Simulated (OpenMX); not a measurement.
# Hf2Pd2Se2Br2O3 (P6mm) in OpenMX: further runs, part 2 of 2

OpenMX 3.8.5. Earlier steps stand in the parts before.

**3. Single point, PBE, 22.26 Å³/atom**

The input, Hf2Pd2Se2Br2O3.dat:

```
System.CurrrentDirectory             ./
System.Name                          Hf2Pd2Se2Br2O3
DATA.PATH                            ./DFT_DATA13
level.of.stdout                      1
level.of.fileout                     0
Species.Number                       5
<Definition.of.Atomic.Species
  Hf  Hf7.0-s3p2d2           Hf_PBE13
  Pd  Pd7.0-s3p2d1           Pd_PBE13
  Se  Se7.0-s3p2d1           Se_PBE13
  Br  Br7.0-s3p2d1           Br_PBE13
  O   O6.0-s2p2              O_PBE13
Definition.of.Atomic.Species>

Atoms.Number                         11
Atoms.SpeciesAndCoordinates.Unit     FRAC
<Atoms.SpeciesAndCoordinates
    1  Hf    0.3333300000    0.6666700000    0.5420100000   6.000  6.000
    2  Hf    0.6666700000    0.3333300000    0.5420100000   6.000  6.000
    3  Pd    0.3333300000    0.6666700000    0.1288000000   8.000  8.000
    4  Pd    0.6666700000    0.3333300000    0.1288000000   8.000  8.000
    5  Se    0.3333300000    0.6666700000    0.8557200000   3.000  3.000
    6  Se    0.6666700000    0.3333300000    0.8557200000   3.000  3.000
    7  Br    0.0000000000    0.0000000000    0.1389500000   3.500  3.500
    8  Br    0.0000000000    0.0000000000    0.6538400000   3.500  3.500
    9  O     0.5000000000    0.0000000000    0.4296300000   3.000  3.000
   10  O     0.0000000000    0.5000000000    0.4296300000   3.000  3.000
   11  O     0.5000000000    0.5000000000    0.4296300000   3.000  3.000
Atoms.SpeciesAndCoordinates>

Atoms.UnitVectors.Unit               Ang
<Atoms.UnitVectors
     5.7589900000    0.0000000000    0.0000000000
    -2.8794900000    4.9874300000    0.0000000000
     0.0000000000    0.0000000000    8.5254700000
Atoms.UnitVectors>

scf.XcType                           GGA-PBE
scf.SpinPolarization                 off
scf.ElectronicTemperature            580.226
scf.energycutoff                     400.0
scf.maxIter                          100
scf.EigenvalueSolver                 band
scf.Kgrid                            7 7 3
scf.Mixing.Type                      rmm-diisk
scf.Init.Mixing.Weight               0.05
scf.Min.Mixing.Weight                0.001
scf.Max.Mixing.Weight                0.3
scf.Mixing.History                   25
scf.Mixing.StartPulay                8
scf.criterion                        1.0e-8
MD.Type                              nomd
```

Potentials or basis: OpenMX 2013 PBE set, Hf7.0-s3p2d2, Pd7.0-s3p2d1, Se7.0-s3p2d1, Br7.0-s3p2d1, O6.0-s2p2, fixed grid of 60 × 60 × 105 points.

Run with:

```console
openmx Hf2Pd2Se2Br2O3.dat -nt 1 > Hf2Pd2Se2Br2O3.std
```

It took 5.1 min on 1 thread of Arm Neoverse V1, shared host; peak memory 1.7 GiB.

Results (log left out):

```
Free energy            : -10938.2762 eV
Largest force          : 1.238 eV/Å
Band gap on the k mesh : none (metal or under the smearing width)
Mulliken charges       : Hf +0.88; Pd +0.10; Se -0.16; Br -0.13, -0.28; O -0.41 e
```

Caveat: Mulliken charges move with the basis; the basis of atomic orbitals isn't converged, which shifts pressures, moduli and gaps; forces of over 1 eV/Å show positions far from the minimum, so gaps and moduli don't describe the material at rest.

**4. Single point, PBE, 21.82 Å³/atom (volume scaled by 0.98)**

Hf2Pd2Se2Br2O3.dat, as its differences from that of step 3:

```diff
@@ -32,5 +32,5 @@
 <Atoms.UnitVectors
-     5.7589900000    0.0000000000    0.0000000000
-    -2.8794900000    4.9874300000    0.0000000000
-     0.0000000000    0.0000000000    8.5254700000
+     5.7203378958    0.0000000000    0.0000000000
+    -2.8601639815    4.9539563069    0.0000000000
+     0.0000000000    0.0000000000    8.4682503565
 Atoms.UnitVectors>
@@ -40,3 +40,2 @@
 scf.ElectronicTemperature            580.226
-scf.energycutoff                     400.0
 scf.maxIter                          100
@@ -52 +51,3 @@
 MD.Type                              nomd
+scf.Ngrid                            60 60 105
+scf.energycutoff                     400.0
```

Run with:

```console
openmx Hf2Pd2Se2Br2O3.dat -nt 1 > Hf2Pd2Se2Br2O3.std
```

Wall time 5.1 min (1 thread of Arm Neoverse V1, shared host); peak memory 1.7 GiB.

It converged, with:

```
Free energy            : -10938.2203 eV
Largest force          : 1.408 eV/Å
Band gap on the k mesh : none (metal or under the smearing width)
Mulliken charges       : Hf +0.87; Pd +0.10; Se -0.16; Br -0.13, -0.28; O -0.41 e
```

Caveat: Mulliken charges move with the basis; the basis of atomic orbitals isn't converged, which shifts pressures, moduli and gaps; forces of over 1 eV/Å show positions far from the minimum, so gaps and moduli don't describe the material at rest.

**5. Single point, PBE, 22.71 Å³/atom (volume scaled by 1.02)**

Hf2Pd2Se2Br2O3.dat, as its differences from that of step 4:

```diff
@@ -32,5 +32,5 @@
 <Atoms.UnitVectors
-     5.7203378958    0.0000000000    0.0000000000
-    -2.8601639815    4.9539563069    0.0000000000
-     0.0000000000    0.0000000000    8.4682503565
+     5.7971301181    0.0000000000    0.0000000000
+    -2.8985600260    5.0204603003    0.0000000000
+     0.0000000000    0.0000000000    8.5819317117
 Atoms.UnitVectors>
```

Run with:

```console
openmx Hf2Pd2Se2Br2O3.dat -nt 1 > Hf2Pd2Se2Br2O3.std
```

It took 5.1 min on 1 thread of Arm Neoverse V1, shared host; peak memory 1.7 GiB.

The run converged. Its results:

```
Free energy            : -10938.2834 eV
Largest force          : 1.080 eV/Å
Band gap on the k mesh : none (metal or under the smearing width)
Mulliken charges       : Hf +0.89; Pd +0.10; Se -0.16; Br -0.14, -0.29; O -0.41 e
```

Caveat: Mulliken charges move with the basis; the basis of atomic orbitals isn't converged, which shifts pressures, moduli and gaps; forces of over 1 eV/Å show positions far from the minimum, so gaps and moduli don't describe the material at rest.

**6. Single point, PBE, 21.37 Å³/atom (volume scaled by 0.96)**

Hf2Pd2Se2Br2O3.dat, as its differences from that of step 5:

```diff
@@ -32,5 +32,5 @@
 <Atoms.UnitVectors
-     5.7971301181    0.0000000000    0.0000000000
-    -2.8985600260    5.0204603003    0.0000000000
-     0.0000000000    0.0000000000    8.5819317117
+     5.6811562696    0.0000000000    0.0000000000
+    -2.8405732024    4.9200240344    0.0000000000
+     0.0000000000    0.0000000000    8.4102468213
 Atoms.UnitVectors>
```

Potentials or basis: OpenMX 2013 PBE set, Hf7.0-s3p2d2, Pd7.0-s3p2d1, Se7.0-s3p2d1, Br7.0-s3p2d1, O6.0-s2p2, fixed grid of 60 × 60 × 105 points.

Run with:

```console
openmx Hf2Pd2Se2Br2O3.dat -nt 1 > Hf2Pd2Se2Br2O3.std
```

Wall time 5.6 min (1 thread of Arm Neoverse V1, shared host); peak memory 1.7 GiB.

The run converged. Its results:

```yaml
Free_energy: -10938.1099 eV
Largest_force: 1.645 eV/Å
Band_gap_on_the_k_mesh: none (metal or under the smearing width)
Mulliken_charges: Hf +0.86; Pd +0.10; Se -0.16; Br -0.12, -0.27; O -0.40 e
```

Caveat: Mulliken charges move with the basis; the basis of atomic orbitals isn't converged, which shifts pressures, moduli and gaps; forces of over 1 eV/Å show positions far from the minimum, so gaps and moduli don't describe the material at rest.

**7. Single point, PBE, 23.15 Å³/atom (volume scaled by 1.04)**

Hf2Pd2Se2Br2O3.dat, as its differences from that of step 6:

```diff
@@ -32,5 +32,5 @@
 <Atoms.UnitVectors
-     5.6811562696    0.0000000000    0.0000000000
-    -2.8405732024    4.9200240344    0.0000000000
-     0.0000000000    0.0000000000    8.4102468213
+     5.8347748750    0.0000000000    0.0000000000
+    -2.9173823717    5.0530616054    0.0000000000
+     0.0000000000    0.0000000000    8.6376601025
 Atoms.UnitVectors>
```

Run with:

```console
openmx Hf2Pd2Se2Br2O3.dat -nt 1 > Hf2Pd2Se2Br2O3.std
```

It took 5.1 min on 1 thread of Arm Neoverse V1, shared host; peak memory 1.6 GiB.

Results (log left out):

| Item | Value |
| --- | --- |
| Free energy | -10938.2473 eV |
| Largest force | 0.960 eV/Å |
| Band gap on the k mesh | none (metal or under the smearing width) |
| Mulliken charges | Hf +0.89; Pd +0.10; Se -0.15; Br -0.14, -0.29; O -0.42 e |

Caveat: Mulliken charges move with the basis; the basis of atomic orbitals isn't converged, which shifts pressures, moduli and gaps.

**8. Single point, PBE, 20.93 Å³/atom (volume scaled by 0.94)**

Hf2Pd2Se2Br2O3.dat, as its differences from that of step 7:

```diff
@@ -32,5 +32,5 @@
 <Atoms.UnitVectors
-     5.8347748750    0.0000000000    0.0000000000
-    -2.9173823717    5.0530616054    0.0000000000
-     0.0000000000    0.0000000000    8.6376601025
+     5.6414266042    0.0000000000    0.0000000000
+    -2.8207084042    4.8856171462    0.0000000000
+     0.0000000000    0.0000000000    8.3514319823
 Atoms.UnitVectors>
```

Run with:

```console
openmx Hf2Pd2Se2Br2O3.dat -nt 1 > Hf2Pd2Se2Br2O3.std
```

It took 5.6 min on 1 thread of Arm Neoverse V1, shared host; peak memory 1.8 GiB.

Results (log left out):

| Quantity | Value |
| --- | --- |
| Free energy | -10937.9399 eV |
| Largest force | 1.863 eV/Å |
| Band gap on the k mesh | none (metal or under the smearing width) |
| Mulliken charges | Hf +0.86; Pd +0.10; Se -0.17; Br -0.12, -0.27; O -0.40 e |

Caveat: Mulliken charges move with the basis; the basis of atomic orbitals isn't converged, which shifts pressures, moduli and gaps; forces of over 1 eV/Å show positions far from the minimum, so gaps and moduli don't describe the material at rest.

**9. Single point, PBE, 23.60 Å³/atom (volume scaled by 1.06)**

Hf2Pd2Se2Br2O3.dat, as its differences from that of step 8:

```diff
@@ -32,5 +32,5 @@
 <Atoms.UnitVectors
-     5.6414266042    0.0000000000    0.0000000000
-    -2.8207084042    4.8856171462    0.0000000000
-     0.0000000000    0.0000000000    8.3514319823
+     5.8719400482    0.0000000000    0.0000000000
+    -2.9359649260    5.0852475789    0.0000000000
+     0.0000000000    0.0000000000    8.6926785292
 Atoms.UnitVectors>
```

Potentials or basis: OpenMX 2013 PBE set, Hf7.0-s3p2d2, Pd7.0-s3p2d1, Se7.0-s3p2d1, Br7.0-s3p2d1, O6.0-s2p2, fixed grid of 60 × 60 × 105 points.

Run with:

```console
openmx Hf2Pd2Se2Br2O3.dat -nt 1 > Hf2Pd2Se2Br2O3.std
```

Wall time 4.9 min (1 thread of Arm Neoverse V1, shared host); peak memory 1.6 GiB.

The run converged. Its results:

```
Free energy            : -10938.1721 eV
Largest force          : 1.281 eV/Å
Band gap on the k mesh : none (metal or under the smearing width)
Mulliken charges       : Hf +0.90; Pd +0.11; Se -0.15; Br -0.15, -0.30; O -0.42 e
```

Caveat: Mulliken charges move with the basis; the basis of atomic orbitals isn't converged, which shifts pressures, moduli and gaps; forces of over 1 eV/Å show positions far from the minimum, so gaps and moduli don't describe the material at rest.

**10. Equation of state, PBE**

No new run: the results of the series are fitted here.

Results (log left out):

```yaml
Equilibrium_volume: 22.55 Å³/atom
Bulk_modulus_at_fixed_shape_and_positions: 75 GPa
Pressure_derivative_of_the_bulk_modulus: 4.5
```

Energy against volume, from the lowest point:
| volume (Å³/atom) | energy (meV/atom) |
| --- | --- |
| 20.926 | 31.22 |
| 21.371 | 15.77 |
| 21.816 | 5.73 |
| 22.261 | 0.65 |
| 22.706 | 0.00 |
| 23.152 | 3.28 |
| 23.597 | 10.12 |

Caveat: volumes in these bases differ from converged ones by about 1 %, for some elements by several; the cell was scaled at fixed shape and fractional positions, which overstates the stiffness of a crystal with free parameters, most of all of layers and chains; the basis of atomic orbitals isn't converged, which shifts pressures, moduli and gaps. The run has no spin-orbit coupling, so splittings on Hf are missing.
